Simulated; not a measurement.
# CmCl3: the cost of one run

Method: DFT with U by linear response, scalar-relativistic, plane waves, PAW.

2 further runs of the same task are left out: 2 set aside as unsound or not needed.

**1. The structure to begin with**

Symmetry: P6_3/m, No. 176, hexagonal system. Conventional cell: a = 7.355 Å, b = 7.355 Å, c = 4.207 Å, α = 90.00°, β = 90.00°, γ = 120.00°. Around Cm (site symmetry -6) lie 9 Cl at 2.87 to 2.91 Å. Cl (site symmetry m) has 3 Cm at 2.87 to 2.91 Å as nearest neighbours.

Coordinates:

```
CELL_PARAMETERS angstrom
7.35534 0.00000 0.00000
-3.67767 6.36991 0.00000
0.00000 0.00000 4.20660
ATOMIC_POSITIONS crystal
Cm 0.33333 0.66667 0.25000
Cm 0.66667 0.33333 0.75000
Cl 0.38566 0.30017 0.25000
Cl 0.69983 0.08550 0.25000
Cl 0.91450 0.61434 0.25000
Cl 0.61434 0.69983 0.75000
Cl 0.30017 0.91450 0.75000
Cl 0.08550 0.38566 0.75000
```

At PBE+U (U_eff = 4 eV on Cm 5f), an earlier run found 1.91 GPa for this cell of 24.636 Å³/atom (4×4×6 mesh), mesh gap 4.28 eV, moments in the atoms' spheres Cm 6.80 μB.

All runs below keep this geometry.

**2. PBE, one shot, started from U = 0, 2×2×2 q-mesh, all-electron orthogonalised atomic projectors**

Input file input.yaml:

```yaml
crystal:
  lattice:
    - [7.3553430797, 0.0, 0.0]
    - [-3.6776715399, 6.3699139605, 0.0]
    - [0.0, 0.0, 4.2065953056]
  atoms:
    - { symbol: Cm, position: [0.3333333333, 0.6666666667, 0.25], spin: 7.0 }
    - { symbol: Cm, position: [0.6666666667, 0.3333333333, 0.75], spin: 7.0 }
    - { symbol: Cl, position: [0.3856647219, 0.3001651912, 0.25] }
    - { symbol: Cl, position: [0.6998348088, 0.0854995307, 0.25] }
    - { symbol: Cl, position: [0.9145004693, 0.6143352781, 0.25] }
    - { symbol: Cl, position: [0.6143352781, 0.6998348088, 0.75] }
    - { symbol: Cl, position: [0.3001651912, 0.9145004693, 0.75] }
    - { symbol: Cl, position: [0.0854995307, 0.3856647219, 0.75] }
basis:
  ecutwfc: 420
  ecutrho_ratio: 4
kpoints:
  mp_grid: { grid: [4, 4, 6] }
hamiltonian:
  xc: pbe
  hubbard:
    sites: [{ species: Cm, l: f, u_eff: linear-response }]
    lr: { qmesh: [2, 2, 2] }
scf:
  occupations: { method: gaussian, width: 0.05 }
output:
  forces: true
  stress: true
  eigenvalues: true
  populations: true
  hubbard: { sites: [{ species: Cm, l: f }] }
  dos: { projected: true, de: 0.02 }
  write_density: true
  write_potential: true
  elf: true
  volumetric_format: npy
magnetization:
  spin_polarized: true
```

Started as:

```console
$ dft run input.yaml --threads 8 --pin off --max-ram 12288MiB --backend cpu --events-out ev --progress --plain --runs-dir out
```

**Question.** How long does this run take on 8 threads of Arm Neoverse V1, shared host, and how much memory does it need?

About 89 s, with a peak of 2.2 GiB.
